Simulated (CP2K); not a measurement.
The system is NiMoIrPdW.

```
CELL_PARAMETERS angstrom
4.11705 0.00000 0.00000
-2.05853 3.56547 0.00000
0.00000 0.00000 5.44580
ATOMIC_POSITIONS crystal
Ni 0.00000 0.00000 0.95775
Mo 0.66667 0.33333 0.96161
Pd 0.66667 0.33333 0.46295
Ir 0.33333 0.66667 0.72572
W 0.33333 0.66667 0.23642
```

The cell was built by a generator and needn't be a form met in nature.

Base run:

- Program: CP2K 2026.2
- Functional: vdW-DF-cx
- Potentials or basis: GTH_POTENTIALS Ni GTH-PBE-q18, Pd GTH-PBE-q18, Ir GTH-PBE-q17, W GTH-PBE-q14; POTENTIAL_UZH Mo GTH-PBE-q14; TZVP-MOLOPT-SR-GTH, TZVP-MOLOPT-PBE-GTH basis
- Density cutoff: 13606 eV
- k mesh: 8 × 8 × 5
- Occupations: fermi-dirac, width 0.05 eV
- Spin: collinear spin, ferromagnetic start
- Starting moments: [1.0, 1.0, 0.0, 0.6, 0.0] μB

Its results: pressure -6.1 GPa.

After a change of settings the same cell gave: pressure -7.3 GPa. Which change was it?
A. functional from vdW-DF-cx to RPBE
B. functional from vdW-DF-cx to LDA
C. functional from vdW-DF-cx to r2SCAN
D. functional from vdW-DF-cx to PBEsol

D.

Caveats: the potentials were made for another functional, which shifts forces and pressure; the basis of atomic orbitals isn't converged, which shifts pressures, moduli and gaps.

Runs at the PBE level aren't shown here.

Wall-clock times with 5 atoms in the input: vdW-DF-cx band structure, 12 min; LDA band structure, 18 min; RPBE band structure, 20 min; PBEsol band structure, 21 min; r2SCAN band structure, 36 min. They ran on 4 threads of Arm Neoverse N1 or Intel Xeon 6975P-C (Granite Rapids). This isn't a like-for-like benchmark. The hosts were shared with other jobs.
